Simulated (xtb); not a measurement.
# GFN1-xTB run of CH7B2FN− (SMILES BN[BH2-]CF)

What is the energy change on altering one bond length of CH7B2FN− at GFN1-xTB? 

The calculation is run with xtb 6.7.1.

2 further runs of the same task are left out: 2 set aside as unsound or not needed.

## Step 1: The structure to begin with

CH7B2FN− has 12 atoms, charge -1, and is taken as a singlet. As SMILES, `BN[BH2-]CF`. Geometry: relaxed at GFN2-xTB. This is one conformer, not always the lowest.

Bond lengths: B1–N2 1.362 Å, N2–B3 1.544 Å, B3–C4 1.653 Å, C4–F5 1.410 Å, B1–H6 1.200 Å, B1–H7 1.184 Å, N2–H8 1.012 Å, B3–H9 1.202 Å, B3–H10 1.228 Å, C4–H11 1.100 Å, C4–H12 1.101 Å. Some angles: B1–N2–B3 132.6°, N2–B3–C4 109.3°, B3–C4–F5 116.2°, B1–N2–H8 117.2°, B3–N2–H8 110.2°, N2–B1–H6 120.6°, N2–B1–H7 121.2°, N2–B3–H9 111.1°, N2–B3–H10 109.1°, C4–B3–H9 111.1°.

## Step 2: Energy and forces at GFN1-xTB

Input file detailed.inp:

```
$chrg -1
$spin 0
$end
```

Input file start.xyz:

```xyz
12

B     -0.81060     1.75013     0.92284
N     -0.33761     0.48373     0.75327
B      0.79477    -0.10049    -0.11909
C      0.23054    -1.42467    -0.93257
F     -0.71718    -1.17412    -1.94655
H     -1.71524     1.96703     1.68100
H     -0.33578     2.66543     0.34111
H     -0.78483    -0.25222     1.28509
H      1.22317     0.72400    -0.88104
H      1.68366    -0.53138     0.61080
H      1.04078    -1.96223    -1.44605
H     -0.27168    -2.14520    -0.26881
```

Run with:

```bash
$ xtb start.xyz -I detailed.inp --grad --gfn 1 | tee xtb.out
```

The program printed:

```text
* xtb version 6.7.1
[...]
          :  # basis functions                  34          :
[...]
          :  # electrons                        30          :
[...]
          :  Hamiltonian                  GFN1-xTB          :
[...]
          :  net charge                         -1          :
          :  unpaired electrons                  0          :
[...]
   *** convergence criteria satisfied after 9 iterations ***
[...]
         ::                     SUMMARY                     ::
         :::::::::::::::::::::::::::::::::::::::::::::::::::::
         :: total energy             -17.271926587966 Eh    ::
         :: gradient norm              0.021819851726 Eh/a0 ::
         :: HOMO-LUMO gap              5.306757825902 eV    ::
         ::.................................................::
         :: SCC energy               -17.415519151059 Eh    ::
         :: -> electrostatic           0.138973762654 Eh    ::
         :: repulsion energy           0.146829630730 Eh    ::
         :: dispersion energy         -0.003237067637 Eh    ::
         :: halogen bond corr.         0.000000000000 Eh    ::
         :: add. restraining           0.000000000000 Eh    ::
         :: total charge              -1.000000000000 e     ::
         :::::::::::::::::::::::::::::::::::::::::::::::::::::
[...]
        15        2.0000           -0.2038972              -5.5483 (HOMO)
        16                         -0.0088774              -0.2416 (LUMO)
[...]
     #   Z sym  total        # sym  WBO       # sym  WBO       # sym  WBO
 ---------------------------------------------------------------------------
     1   5 B    3.552 --     2 N    1.594     7 H    0.957     6 H    0.944
     2   7 N    3.399 --     1 B    1.594     8 H    0.951     3 B    0.832
     3   5 B    3.666 --     9 H    0.951    10 H    0.922     4 C    0.906
                             2 N    0.832
     4   6 C    3.754 --    11 H    0.983    12 H    0.981     3 B    0.906
                             5 F    0.852
     5   9 F    0.924 --     4 C    0.852
     6   1 H    0.981 --     1 B    0.944
     7   1 H    0.989 --     1 B    0.957
     8   1 H    0.993 --     2 N    0.951
     9   1 H    0.979 --     3 B    0.951
    10   1 H    0.976 --     3 B    0.922
    11   1 H    1.029 --     4 C    0.983
[...]
          | TOTAL ENERGY              -17.271926587966 Eh   |
          | GRADIENT NORM               0.021819851726 Eh/α |
          | HOMO-LUMO GAP               5.306757825902 eV   |
           -------------------------------------------------
[...]
```

Standard error:

```text
normal termination of xtb
```

Wall time 0.03 s (1 thread of Intel Xeon Platinum 8488C (Sapphire Rapids), shared host).

## Step 3: The distorted shape

detailed.inp is that of step 2.

Input file geom.xyz:

```xyz
12
start
B     -1.15033     1.92540     1.18456
N     -0.67734     0.65900     1.01499
B      0.79477    -0.10049    -0.11909
C      0.23054    -1.42467    -0.93257
F     -0.71718    -1.17412    -1.94655
H     -2.05497     2.14230     1.94272
H     -0.67551     2.84070     0.60283
H     -1.12456    -0.07695     1.54681
H      1.22317     0.72400    -0.88104
H      1.68366    -0.53138     0.61080
H      1.04078    -1.96223    -1.44605
H     -0.27168    -2.14520    -0.26881
```

Run with:

```bash
$ xtb geom.xyz --gfn 1 --input detailed.inp --grad --json | tee out.txt
```

The program printed:

```text
* xtb version 6.7.1
[...]
          :  # basis functions                  34          :
[...]
          :  # electrons                        30          :
[...]
          :  Hamiltonian                  GFN1-xTB          :
[...]
          :  net charge                         -1          :
          :  unpaired electrons                  0          :
[...]
   *** convergence criteria satisfied after 10 iterations ***
[...]
         ::                     SUMMARY                     ::
         :::::::::::::::::::::::::::::::::::::::::::::::::::::
         :: total energy             -17.236424381277 Eh    ::
         :: gradient norm              0.069432168944 Eh/a0 ::
         :: HOMO-LUMO gap              5.865721165415 eV    ::
         ::.................................................::
         :: SCC energy               -17.371445141853 Eh    ::
         :: -> electrostatic           0.140931628497 Eh    ::
         :: repulsion energy           0.138176532738 Eh    ::
         :: dispersion energy         -0.003155772161 Eh    ::
         :: halogen bond corr.         0.000000000000 Eh    ::
         :: add. restraining           0.000000000000 Eh    ::
         :: total charge              -1.000000000000 e     ::
         :::::::::::::::::::::::::::::::::::::::::::::::::::::
[...]
        15        2.0000           -0.2153141              -5.8590 (HOMO)
        16                          0.0002472               0.0067 (LUMO)
[...]
     #   Z sym  total        # sym  WBO       # sym  WBO       # sym  WBO
 ---------------------------------------------------------------------------
     1   5 B    3.560 --     2 N    1.638     7 H    0.955     6 H    0.933
     2   7 N    3.306 --     1 B    1.638     8 H    0.958     3 B    0.667
     3   5 B    3.593 --     9 H    0.962    10 H    0.946     4 C    0.937
                             2 N    0.667
     4   6 C    3.777 --    12 H    0.982    11 H    0.977     3 B    0.937
                             5 F    0.859
     5   9 F    0.932 --     4 C    0.859
     6   1 H    0.981 --     1 B    0.933
     7   1 H    0.989 --     1 B    0.955
     8   1 H    0.997 --     2 N    0.958
     9   1 H    0.992 --     3 B    0.962
    10   1 H    0.988 --     3 B    0.946
    11   1 H    1.027 --     4 C    0.977
[...]
          | TOTAL ENERGY              -17.236424381277 Eh   |
          | GRADIENT NORM               0.069432168944 Eh/α |
          | HOMO-LUMO GAP               5.865721165415 eV   |
           -------------------------------------------------
[...]
```

Standard error:

```text
normal termination of xtb
```

Wall time 0.03 s (1 thread of Intel Xeon Platinum 8488C (Sapphire Rapids), shared host).

## Step 4: Outcome

At GFN1-xTB:

| quantity | value |
| --- | --- |
| first shape: total energy | -17.27193 Eh |
| first shape: HOMO energy | -5.55 eV |
| first shape: LUMO energy | -0.24 eV |
| first shape: HOMO–LUMO gap | 5.31 eV |
| first shape: dispersion energy | -8.50 kJ/mol |
| first shape: largest force on an atom | 0.695 eV/Å |
| distorted shape: total energy | -17.23642 Eh |
| distorted shape: HOMO energy | -5.86 eV |
| distorted shape: LUMO energy | 0.01 eV |
| distorted shape: HOMO–LUMO gap | 5.87 eV |
| distorted shape: dispersion energy | -8.29 kJ/mol |
| distorted shape: largest force on an atom | 2.938 eV/Å |
| energy change with the N2–B3 bond stretched from 1.544 to 2.008 Å | 0.966 eV |

In words: With the N2–B3 bond stretched from 1.544 to 2.008 Å the energy rises by 0.97 eV (22.3 kcal/mol). The first shape isn't relaxed at this level, so the change isn't measured from a minimum. The largest force (first shape) is 0.70 eV/Å: the shape isn't a stationary point for this species at this level. Mulliken charges (distorted shape) run from -0.47 on N2 to +0.15 on H8.
